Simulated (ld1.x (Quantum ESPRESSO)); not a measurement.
# A PAW potential for chlorine, from input to tests

Task: generate the file, and judge it by its errors in other configurations, its logarithmic derivatives, its ghosts and its cutoff.

Program: ld1.x (Quantum ESPRESSO) 7.5. Reference atom: PBE, scalar-relativistic, spherical and spin-unpolarised. All values are calculated.

## Step 1: The atom and the settings

The settings as typed:

```
element                 : chlorine (Cl, Z = 17)
type                    : PAW
frozen core             : [He]
valence charge          : 15
reference configuration : 2s2 2p6 3s2 3p5
partial waves           : 2s (bound): rcut 0.60, rcutus 0.65 bohr; 3s (bound): rcut 0.60, rcutus 0.65 bohr; 2p (bound): rcut 0.60, rcutus 0.70 bohr; 3p (bound): rcut 0.60, rcutus 0.70 bohr; 3d channel at 0.05 Ry: rcut 0.55, rcutus 0.75 bohr; 3d channel at 0.5 Ry: rcut 0.55, rcutus 0.75 bohr
local potential         : all-electron potential smoothed inside 0.50 bohr (lloc = -1)
core correction         : Bessel-smoothed model core inside 0.45 bohr
augmentation charge     : BESSEL, radius 0.45 bohr
```

The nodes and maxima of the atom's own shells, from an earlier all-electron run, set the scale for the radii.

All-electron outer shells of the reference configuration (PBE, scalar-relativistic, ld1.x):

```
shell  level (eV)  outermost node (bohr)  outermost maximum (bohr)
   1s    -2751.31                      –                      0.06
   2s     -252.70                   0.12                      0.36
   2p     -191.63                      –                      0.30
   3s      -20.69                   0.55                      1.29
   3p       -8.59                   0.53                      1.43
```

## Step 2: Generating the potential

File Cl.in:

```
 &input
   title='Cl', zed=17., rel=1, dft='PBE', iswitch=3,
   config='[Ne] 3s2 3p5 3d-2',
   nld=3, rlderiv=0.85, eminld=-21.0, emaxld=5.0, deld=0.1
 /
 &inputp
   pseudotype=3, lpaw=.true., tm=.true., lloc=-1, rcloc=0.50,
   nlcc=.true., new_core_ps=.true., rcore=0.45,
   which_augfun='BESSEL', rmatch_augfun=0.45,
   file_pseudopw='Cl.UPF', file_wfcaegen='ae.wfc', file_wfcncgen='nc.wfc', file_beta='beta', file_chi='chi', file_wfcusgen='us.wfc'
 /
6
2S  1  0   2.00   0.00  0.60  0.65  0.0
3S  2  0   2.00   0.00  0.60  0.65  0.0
2P  2  1   6.00   0.00  0.60  0.70  0.0
3P  3  1   5.00   0.00  0.60  0.70  0.0
3D  3  2  -2.00   0.05  0.55  0.75  0.0
3D  3  2  -2.00   0.50  0.55  0.75  0.0
 &test
   configts(1)='2s2 2p6 3s2 3p5'
 /
```

Launch:

```console
ld1.x < Cl.in > Cl.out
```

Output in Cl.out (without the banner and most projector matrices):

```text
     Program LD1 v.7.5
     --------------------------- All-electron run ----------------------------

     Cl
     scalar relativistic calculation

     atomic number is 17.00
     dft =PBE   lsd =0 sic =0 latt =0  beta=0.20 tr2=1.0E-14
     Exchange-correlation= PBE
                           (   1   4   3   4   0   0   0)
     mesh =1157 r(mesh) = 101.16842 a.u. xmin = -7.00 dx = 0.01250
     1 Ry =  13.60569312 eV, c = 137.03599908

     n l     nl                  e(Ry)          e(Ha)          e(eV)
     1 0     1S 1( 2.00)      -202.2174      -101.1087     -2751.3077
     2 0     2S 1( 2.00)       -18.5729        -9.2865      -252.6974
     2 1     2P 1( 6.00)       -14.0845        -7.0423      -191.6299
     3 0     3S 1( 2.00)        -1.5208        -0.7604       -20.6920
     3 1     3P 1( 5.00)        -0.6317        -0.3159        -8.5952

     final scf error:  8.4E-15 reached in  29 iterations

     Etot =    -922.868208 Ry,    -461.434104 Ha,  -12556.261628 eV

     Ekin =     927.016870 Ry,     463.508435 Ha,   12612.707055 eV
     Encl =   -2200.751035 Ry,   -1100.375518 Ha,  -29942.743228 eV
     Eh   =     407.011500 Ry,     203.505750 Ha,    5537.673572 eV
     Exc  =     -56.145543 Ry,     -28.072771 Ha,    -763.899028 eV

     normalization and overlap integrals

     s(1S/1S) =  1.000000  <r> =   0.0910  <r2> =    0.0111  r(max) =   0.0596
     s(2S/2S) =  1.000000  <r> =   0.4442  <r2> =    0.2345  r(max) =   0.3603
     s(2P/2P) =  1.000000  <r> =   0.4069  <r2> =    0.2064  r(max) =   0.3025
     s(3S/3S) =  1.000000  <r> =   1.5356  <r2> =    2.7455  r(max) =   1.2895
     s(3P/3P) =  1.000000  <r> =   1.8437  <r2> =    4.1034  r(max) =   1.4252

     ------------------------ End of All-electron run ------------------------

     --------------------- Generating PAW atomic setup --------------------

      Generating local potential from pseudized AE potential:
      Matching radius rcloc =   0.5000

      Local pseudo, rcloc= 0.505 Estimated cut-off energy=    92.76 Ry

      Computing core charge for nlcc:

       r > 0.45 : true rho core
      Core charge pseudized with two Bessel functions
      Integrated core pseudo-charge :   0.02
      Wfc-us  2S rcutus= 0.648  Estimated cut-off energy=   121.84 Ry
      Wfc-us  3S rcutus= 0.648  Estimated cut-off energy=   240.08 Ry
      Wfc-us  2P rcutus= 0.699  Estimated cut-off energy=   169.14 Ry
      Wfc-us  3P rcutus= 0.699  Estimated cut-off energy=   324.96 Ry
      Wfc-us  3D rcutus= 0.753  Estimated cut-off energy=   185.32 Ry
      Wfc-us  3D rcutus= 0.753  Estimated cut-off energy=   185.85 Ry

     Required augmentation: BESSEL   radius:    0.450000
     Suggested rho cutoff for augmentation: 487.57 Ry

     Estimated PAW energy = -384.538652 Ryd

     The PAW screened D coefficients
    14.10595     5.82128     0.00000     0.00000     0.00000     0.00000
     5.82128     2.05024     0.00000     0.00000     0.00000     0.00000
     0.00000     0.00000   -10.28607    -1.17683     0.00000     0.00000
     0.00000     0.00000    -1.17683    -1.85110     0.00000     0.00000
     0.00000     0.00000     0.00000     0.00000    -0.08653    -0.08779
     0.00000     0.00000     0.00000     0.00000    -0.08779    -0.08902

     The PAW descreened D coefficients (US)
     3.61554     0.17865     0.00000     0.00000     0.00000     0.00000
     0.17865    -0.58996     0.00000     0.00000     0.00000     0.00000
     0.00000     0.00000    14.60136    -1.94800     0.00000     0.00000
     0.00000     0.00000    -1.94800    -5.12378     0.00000     0.00000
     0.00000     0.00000     0.00000     0.00000    -0.11177    -0.10414
     0.00000     0.00000     0.00000     0.00000    -0.10414    -0.09634

     ------------------- End of pseudopotential generation -------------------

     [... the all-electron block is printed once more ...]


     Computing logarithmic derivative in   0.84837
     Computing logarithmic derivative in   0.84837
     Computing the partial wave expansion
     R is outside the sphere for l=    0 j= 0.00
     R is outside the sphere for l=    0 j= 0.00
     R is outside the sphere for l=    1 j= 0.00
     R is outside the sphere for l=    1 j= 0.00
     R is outside the sphere for l=    2 j= 0.00
     R is outside the sphere for l=    2 j= 0.00

     ---------------------- Testing the pseudopotential ----------------------

     Cl
     scalar relativistic calculation

     atomic number is 17.00   valence charge is 15.00
     dft = SLA  PW   PBX  PBC   lsd =0 sic =0 latt =0  beta=0.20 tr2=1.0E-14
     mesh =1157 r(mesh) = 101.16842 xmin = -7.00 dx = 0.01250

     n l     nl             e AE (Ry)        e PS (Ry)    De AE-PS (Ry)
     1 0     2S   1( 2.00)      -18.57292      -18.57198       -0.00094
     2 1     2P   1( 6.00)      -14.08454      -14.08346       -0.00107
     2 0     3S   1( 2.00)       -1.52083       -1.52074       -0.00010
     3 1     3P   1( 5.00)       -0.63174       -0.63167       -0.00007

     eps = 9.1E-16  iter =  8

     Etot =    -922.868208 Ry,    -461.434104 Ha,  -12556.261628 eV
     Etotps =  -384.538093 Ry,    -192.269047 Ha,   -5231.907289 eV

     Ekin =     372.814991 Ry,     186.407496 Ha,    5072.406364 eV
     Encl =    -946.669879 Ry,    -473.334939 Ha,  -12880.099856 eV
     Ehrt =     245.464110 Ry,     122.732055 Ha,    3339.709353 eV
     Ecxc =     -56.147316 Ry,     -28.073658 Ha,    -763.923149 eV
     (Ecc =      -0.020977 Ry,      -0.010489 Ha,      -0.285410 eV)

     ---------------------- End of pseudopotential test ----------------------
```

Run time: 1.6 s. Hardware: 1 thread of Neoverse-V1, shared host. (Generation and the later configuration tests together.)

All-electron and pseudo partial waves u(r) = r·R(r), from the program's wave files:

| r (bohr) | 2p AE | 2p PS | 2s AE | 2s PS |
| --- | --- | --- | --- | --- |
| 0.038 | 0.1656 | 0.0253 | -0.7226 | 0.3057 |
| 0.075 | 0.4769 | 0.0964 | -0.5887 | 0.5919 |
| 0.113 | 0.8056 | 0.2105 | -0.1435 | 0.8633 |
| 0.150 | 1.0758 | 0.3521 | 0.3415 | 1.0964 |
| 0.188 | 1.2832 | 0.5161 | 0.7806 | 1.2962 |
| 0.225 | 1.4167 | 0.6806 | 1.1124 | 1.4475 |
| 0.263 | 1.4914 | 0.8411 | 1.3497 | 1.5560 |
| 0.300 | 1.5141 | 0.9773 | 1.4900 | 1.6163 |
| 0.338 | 1.4976 | 1.0872 | 1.5575 | 1.6344 |
| 0.375 | 1.4527 | 1.1591 | 1.5650 | 1.6141 |
| 0.413 | 1.3858 | 1.1948 | 1.5286 | 1.5608 |
| 0.450 | 1.3073 | 1.1937 | 1.4630 | 1.4844 |
| 0.488 | 1.2186 | 1.1604 | 1.3753 | 1.3886 |
| 0.525 | 1.1286 | 1.1035 | 1.2782 | 1.2854 |
| 0.563 | 1.0355 | 1.0278 | 1.1728 | 1.1756 |
| 0.600 | 0.9467 | 0.9455 | 1.0691 | 1.0697 |
| 0.638 | 0.8588 | 0.8590 | 0.9648 | 0.9648 |
| 0.675 | 0.7777 | 0.7778 | 0.8675 | 0.8675 |
| 0.713 | 0.6996 | 0.6996 | 0.7737 | 0.7737 |
| 0.750 | 0.6291 | 0.6291 | 0.6888 | 0.6888 |
| 0.788 | 0.5623 | 0.5623 | 0.6089 | 0.6089 |
| 0.825 | 0.5029 | 0.5029 | 0.5381 | 0.5381 |
| 0.863 | 0.4474 | 0.4474 | 0.4726 | 0.4726 |
| 0.900 | 0.3986 | 0.3986 | 0.4155 | 0.4155 |
| 0.938 | 0.3534 | 0.3534 | 0.3632 | 0.3632 |
| 0.975 | 0.3139 | 0.3139 | 0.3179 | 0.3179 |

## Step 3: Testing the new file in other configurations

File Cl.test.in:

```
 &input
   title='Cl', zed=17., rel=1, dft='PBE', iswitch=2,
   config='[Ne] 3s2 3p5 3d-2'
 /
 &test
   file_pseudo='Cl.UPF', nconf=8,
   configts(1)='2s2 2p6 3s2 3p5',
   configts(2)='2s2 2p6 3s2 3p4',
   configts(3)='2s2 2p6 3s2 3p3',
   configts(4)='2s2 2p6 3s2 3p2',
   configts(5)='2s2 2p6 3s2 3p4.5',
   configts(6)='2s2 2p6 3s2 3p1',
   configts(7)='2s2 2p6 3s1 3p6',
   configts(8)='2s2 2p6 3s2 3p5.3'
 /
```

Launch:

```console
ld1.x < Cl.test.in > Cl.test.out
```

Cl.test.out, the pseudopotential blocks:

```text
     ---------------------- Testing the pseudopotential ----------------------

     Cl
     scalar relativistic calculation

     atomic number is 17.00   valence charge is 15.00
     dft =SLA  PW   PBX  PBC   lsd =0 sic =0 latt =0  beta=0.20 tr2=1.0E-14
     mesh =1157 r(mesh) = 101.16842 xmin = -7.00 dx = 0.01250

     n l     nl             e AE (Ry)        e PS (Ry)    De AE-PS (Ry)
     1 0     2S   1( 2.00)      -18.57292      -18.57198       -0.00094
     2 1     2P   1( 6.00)      -14.08454      -14.08346       -0.00107
     2 0     3S   1( 2.00)       -1.52083       -1.52074       -0.00010
     3 1     3P   1( 5.00)       -0.63174       -0.63167       -0.00007

     eps = 9.0E-16  iter =  8

     Etot =    -922.868208 Ry,    -461.434104 Ha,  -12556.261628 eV
     Etotps =  -384.538093 Ry,    -192.269047 Ha,   -5231.907289 eV

     Ekin =     372.814991 Ry,     186.407496 Ha,    5072.406364 eV
     Encl =    -946.669879 Ry,    -473.334939 Ha,  -12880.099856 eV
     Ehrt =     245.464110 Ry,     122.732055 Ha,    3339.709353 eV
     Ecxc =     -56.147316 Ry,     -28.073658 Ha,    -763.923149 eV
     (Ecc =      -0.020977 Ry,      -0.010489 Ha,      -0.285410 eV)

     ---------------------- End of pseudopotential test ----------------------

     ---------------------- Testing the pseudopotential ----------------------

     Cl
     [...]
     n l     nl             e AE (Ry)        e PS (Ry)    De AE-PS (Ry)
     1 0     2S   1( 2.00)      -19.51567      -19.51452       -0.00115
     2 1     2P   1( 6.00)      -15.02953      -15.02824       -0.00129
     2 0     3S   1( 2.00)       -2.35887       -2.35870       -0.00017
     3 1     3P   1( 4.00)       -1.42777       -1.42764       -0.00013

     eps = 3.7E-15  iter =  7

     Etot =    -921.848393 Ry,    -460.924196 Ha,  -12542.386341 eV
     Etotps =  -383.518288 Ry,    -191.759144 Ha,   -5218.032137 eV
     dEtot_ae =       1.019815 Ry
     dEtot_ps =       1.019805 Ry,   Delta E=       0.000010 Ry

     [...]
     ---------------------- End of pseudopotential test ----------------------

     ---------------------- Testing the pseudopotential ----------------------

     Cl
     [...]
     n l     nl             e AE (Ry)        e PS (Ry)    De AE-PS (Ry)
     1 0     2S   1( 2.00)      -20.62267      -20.62138       -0.00130
     2 1     2P   1( 6.00)      -16.14073      -16.13933       -0.00141
     2 0     3S   1( 2.00)       -3.30131       -3.30106       -0.00025
     3 1     3P   1( 3.00)       -2.32879       -2.32859       -0.00019

     eps = 6.3E-15  iter =  9

     Etot =    -919.978069 Ry,    -459.989035 Ha,  -12516.939290 eV
     Etotps =  -381.647989 Ry,    -190.823995 Ha,   -5192.585424 eV
     dEtot_ae =       2.890138 Ry
     dEtot_ps =       2.890104 Ry,   Delta E=       0.000035 Ry

     [...]
     ---------------------- End of pseudopotential test ----------------------

     ---------------------- Testing the pseudopotential ----------------------

     Cl
     [...]
     n l     nl             e AE (Ry)        e PS (Ry)    De AE-PS (Ry)
     1 0     2S   1( 2.00)      -21.87408      -21.87285       -0.00123
     2 1     2P   1( 6.00)      -17.39861      -17.39737       -0.00124
     2 0     3S   1( 2.00)       -4.32741       -4.32711       -0.00030
     3 1     3P   1( 2.00)       -3.31582       -3.31560       -0.00022

     eps = 2.0E-15  iter = 19

     Etot =    -917.162526 Ry,    -458.581263 Ha,  -12478.631870 eV
     Etotps =  -378.832459 Ry,    -189.416230 Ha,   -5154.278185 eV
     dEtot_ae =       5.705682 Ry
     dEtot_ps =       5.705634 Ry,   Delta E=       0.000048 Ry

     [...]
     ---------------------- End of pseudopotential test ----------------------

     ---------------------- Testing the pseudopotential ----------------------

     Cl
     [...]
     n l     nl             e AE (Ry)        e PS (Ry)    De AE-PS (Ry)
     1 0     2S   1( 2.00)      -19.02197      -19.02092       -0.00105
     2 1     2P   1( 6.00)      -14.53448      -14.53329       -0.00119
     2 0     3S   1( 2.00)       -1.92498       -1.92485       -0.00013
     3 1     3P   1( 4.50)       -1.01498       -1.01488       -0.00010

     eps = 6.3E-15  iter =  6

     Etot =    -922.457888 Ry,    -461.228944 Ha,  -12550.678939 eV
     Etotps =  -384.127776 Ry,    -192.063888 Ha,   -5226.324642 eV
     dEtot_ae =       0.410320 Ry
     dEtot_ps =       0.410317 Ry,   Delta E=       0.000003 Ry

     [...]
     ---------------------- End of pseudopotential test ----------------------

     ---------------------- Testing the pseudopotential ----------------------

     Cl
     [...]
     n l     nl             e AE (Ry)        e PS (Ry)    De AE-PS (Ry)
     1 0     2S   1( 2.00)      -23.25777      -23.25707       -0.00069
     2 1     2P   1( 6.00)      -18.79131      -18.79080       -0.00050
     2 0     3S   1( 2.00)       -5.42254       -5.42228       -0.00026
     3 1     3P   1( 1.00)       -4.37518       -4.37503       -0.00015

     eps = 4.7E-15  iter = 18

     Etot =    -913.322754 Ry,    -456.661377 Ha,  -12426.389116 eV
     Etotps =  -374.992628 Ry,    -187.496314 Ha,   -5102.034618 eV
     dEtot_ae =       9.545454 Ry
     dEtot_ps =       9.545465 Ry,   Delta E=      -0.000012 Ry

     [...]
     ---------------------- End of pseudopotential test ----------------------

     ---------------------- Testing the pseudopotential ----------------------

     Cl
     [...]
     n l     nl             e AE (Ry)        e PS (Ry)    De AE-PS (Ry)
     1 0     2S   1( 2.00)      -18.67321      -18.67188       -0.00133
     2 1     2P   1( 6.00)      -14.18357      -14.18196       -0.00161
     2 0     3S   1( 1.00)       -1.56901       -1.56887       -0.00014
     3 1     3P   1( 6.00)       -0.67170       -0.67162       -0.00008

     eps = 4.3E-16  iter = 10

     Etot =    -921.974959 Ry,    -460.987479 Ha,  -12544.108353 eV
     Etotps =  -383.644863 Ry,    -191.822432 Ha,   -5219.754278 eV
     dEtot_ae =       0.893249 Ry
     dEtot_ps =       0.893230 Ry,   Delta E=       0.000019 Ry

     [...]
     ---------------------- End of pseudopotential test ----------------------

     ---------------------- Testing the pseudopotential ----------------------

     Cl
     [...]
     n l     nl             e AE (Ry)        e PS (Ry)    De AE-PS (Ry)
     1 0     2S   1( 2.00)      -18.32736      -18.32648       -0.00088
     2 1     2P   1( 6.00)      -13.83865      -13.83764       -0.00101
     2 0     3S   1( 2.00)       -1.29508       -1.29500       -0.00008
     3 1     3P   1( 5.30)       -0.41816       -0.41811       -0.00005

     eps = 1.6E-15  iter =  8

     Etot =    -923.025344 Ry,    -461.512672 Ha,  -12558.399577 eV
     Etotps =  -384.695228 Ry,    -192.347614 Ha,   -5234.045214 eV
     dEtot_ae =      -0.157136 Ry
     dEtot_ps =      -0.157135 Ry,   Delta E=      -0.000002 Ry

     [...]
     ---------------------- End of pseudopotential test ----------------------
```

Excitation and ionisation energies from 2s2 2p6 3s2 3p5, with the error of the potential.

| valence configuration | charge | ΔE all-electron (eV) | error AE − PS (meV) |
| --- | --- | --- | --- |
| 2s2 2p6 3s2 3p4 | +1 | 13.875 | +0.1 |
| 2s2 2p6 3s2 3p3 | +2 | 39.322 | +0.5 |
| 2s2 2p6 3s2 3p2 | +3 | 77.630 | +0.7 |
| 2s2 2p6 3s2 3p4.5 | +0.5 | 5.583 | 0.0 |
| 2s2 2p6 3s2 3p1 | +4 | 129.873 | -0.2 |
| 2s2 2p6 3s1 3p6 | 0 | 12.153 | +0.3 |
| 2s2 2p6 3s2 3p5.3 | -0.3 | -2.138 | 0.0 |

## Step 4: Does it scatter like the atom?

Taken from the files of the generation run. The phase is arctan(r·u′/u) with u = r·R, unwrapped, with energies in Ry. A pole is an energy at which the radial function vanishes at the test radius. The pseudo phase is shifted by a multiple of π to meet the all-electron one at the reference energy. Levels narrower than the energy grid can be missing from the poles. The last column is the largest difference on the grid between −1 and +1 Ry.

```tsv
channel	radius (bohr)	reference (Ry)	poles AE	poles PS	window around the reference with phases within 0.05 rad (Ry)	largest difference near zero (rad)
s	0.85	-1.52	-16.58	-16.58	the whole range	0.000
p	0.85	-0.63	-12.49	-12.49	the whole range	0.000
d	0.85	0.05	none	none	the whole range	0.000
```

Phases (rad) along the scan:

| E (Ry) | p AE | p PS | s AE | s PS |
| --- | --- | --- | --- | --- |
| -21.00 | 1.204 | 1.202 | 0.624 | 0.624 |
| -19.80 | 1.164 | 1.163 | -0.404 | -0.403 |
| -18.60 | 1.101 | 1.100 | -1.229 | -1.229 |
| -17.40 | 0.983 | 0.981 | -1.487 | -1.486 |
| -16.20 | 0.673 | 0.670 | -1.599 | -1.599 |
| -15.00 | -0.441 | -0.441 | -1.664 | -1.664 |
| -13.80 | -1.317 | -1.317 | -1.708 | -1.708 |
| -12.60 | -1.558 | -1.558 | -1.742 | -1.742 |
| -11.40 | -1.663 | -1.663 | -1.771 | -1.771 |
| -10.20 | -1.725 | -1.725 | -1.797 | -1.797 |
| -9.00 | -1.769 | -1.770 | -1.821 | -1.821 |
| -7.80 | -1.806 | -1.806 | -1.846 | -1.846 |
| -6.60 | -1.839 | -1.839 | -1.871 | -1.871 |
| -5.40 | -1.870 | -1.871 | -1.898 | -1.898 |
| -4.20 | -1.903 | -1.903 | -1.928 | -1.928 |
| -3.00 | -1.939 | -1.939 | -1.961 | -1.961 |
| -1.80 | -1.978 | -1.978 | -1.999 | -1.999 |
| -0.60 | -2.024 | -2.024 | -2.045 | -2.045 |
| 0.60 | -2.079 | -2.079 | -2.099 | -2.099 |
| 1.80 | -2.147 | -2.148 | -2.166 | -2.166 |
| 3.00 | -2.233 | -2.235 | -2.251 | -2.251 |
| 4.20 | -2.347 | -2.351 | -2.362 | -2.361 |

## Step 5: Cutoff and ghost test in a Bessel basis

A separate test, outside the generator: the pseudo-atom's Hamiltonian at the reference potential is diagonalised in spherical Bessel functions j_l(qr) that vanish at 20 bohr, with q² up to the cutoff.

All-electron valence levels (Ry): 2s -18.5729, 3s -1.5208, 2p -14.0845, 3p -0.6317. The lowest levels of each channel (Ry) by cutoff; the last column sums, over occupied levels, occupation times the distance from the level at 400 Ry. A positive value at high cutoff is not a bound level.

| cutoff (Ry) | s #1 | s #2 | p #1 | p #2 | d #1 | f #1 | Σ f·Δε (mRy) |
| --- | --- | --- | --- | --- | --- | --- | --- |
| 8 | -9.4261 | -0.3635 | -1.9521 | 0.0191 | 0.0748 | 0.1192 | 96654.6 |
| 15 | -12.8865 | -0.6838 | -4.7765 | -0.0232 | 0.0747 | 0.1192 | 71935.4 |
| 25 | -15.7145 | -1.0240 | -8.2079 | -0.1168 | 0.0746 | 0.1192 | 44542.6 |
| 40 | -17.6043 | -1.2989 | -11.2935 | -0.2483 | 0.0746 | 0.1192 | 21041.8 |
| 55 | -18.2102 | -1.4057 | -12.8246 | -0.3387 | 0.0746 | 0.1192 | 9977.8 |
| 90 | -18.5317 | -1.4856 | -13.8664 | -0.4347 | 0.0745 | 0.1192 | 2444.5 |
| 120 | -18.5670 | -1.5060 | -14.0426 | -0.4791 | 0.0745 | 0.1192 | 1053.8 |
| 180 | -18.5721 | -1.5193 | -14.0823 | -0.5556 | 0.0745 | 0.1192 | 396.1 |
| 260 | -18.5727 | -1.5209 | -14.0838 | -0.6285 | 0.0745 | 0.1192 | 18.2 |
| 300 | -18.5728 | -1.5210 | -14.0843 | -0.6304 | 0.0745 | 0.1192 | 5.8 |
| 400 | -18.5729 | -1.5210 | -14.0844 | -0.6313 | 0.0745 | 0.1192 | 0.0 |

The sum stays within 10 mRy from 300 Ry and within 1 mRy only somewhere over 300 Ry. The sum leaves out empty levels, which can need more. Ghost test: no level below the all-electron spectrum of its channel (s, p, d, f tested).

## Step 6: Results

| quantity | value |
| --- | --- |
| cutoffs for 10 and 1 mRy, occupied levels | 300 Ry and over 300 Ry |
| bound ghosts | none found |
| largest miss of a reference level | 15 meV (2p) |
| largest test error (AE − PS) | +0.7 meV, for 2s2 2p6 3s2 3p2 |
| largest phase difference near zero energy, channels read | 0.000 rad |
| lowest eigenvalue of the overlap (Bessel basis) | 0.128 (s) |

In words: The worst unpolarised test, 2s2 2p6 3s2 3p2, is off by 0.7 meV on 77.6 eV; by total energies transferability rates as very good. It counts as very hard, with 300 Ry needed at the looser tolerance. The tighter tolerance needs over 300 Ry, and converged work needs a cutoff nearer that. The Bessel-basis test finds no level below the valence levels. Near zero energy the phases of the channels with partial waves agree within 0.001 rad. All of this concerns the isolated atom, not yet a solid.
